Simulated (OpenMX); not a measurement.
**IrRu in OpenMX: the effect of dispersion**

Crystal: IrRu.

```xyz
2
Lattice="2.7577 0.0000 0.0000 0.0000 2.7577 0.0000 0.0000 0.0000 3.8997" Properties=species:S:1:pos:R:3 pbc="T T T"
Ru    0.0000    0.0000    0.0000
Ir    1.3788    1.3788    1.9499
```

The cell was built by a generator and needn't be a form met in nature.

Alike in all runs:

- Program: OpenMX 3.8.5
- Task: single point
- Functional: PBE
- Potentials or basis: OpenMX 2013 PBE set, Ru7.0-s3p2d2, Ir7.0-s3p2d2f1, grid cutoff 400 Ry
- k mesh: 7 × 7 × 5
- Occupations: fermi-dirac, width 0.05 eV
- Spin: no spin polarisation

One run gave: pressure -11.0 GPa. Which dispersion did it use?
A. D3
B. D3(BJ)
C. D4
D. none

D.

```tsv
dispersion	pressure (GPa)
none	-11.0
D3	-18.7
D3(BJ)	-18.1
D4	-18.2
```

Caveats: the basis of atomic orbitals isn't converged, which shifts pressures, moduli and gaps; pairwise dispersion overbinds metals, which lowers pressure and volume (some runs).

Timing: 4 timed runs behind this (inputs of 2 atoms) needed 3.3 to 3.6 min of wall time each, on one thread of AMD EPYC 7R43 (Zen 3). For example: PBE+D4 single point, 3.3 min; PBE single point, 3.6 min. This isn't a like-for-like benchmark. The hosts were shared with other jobs, which can slow a run.
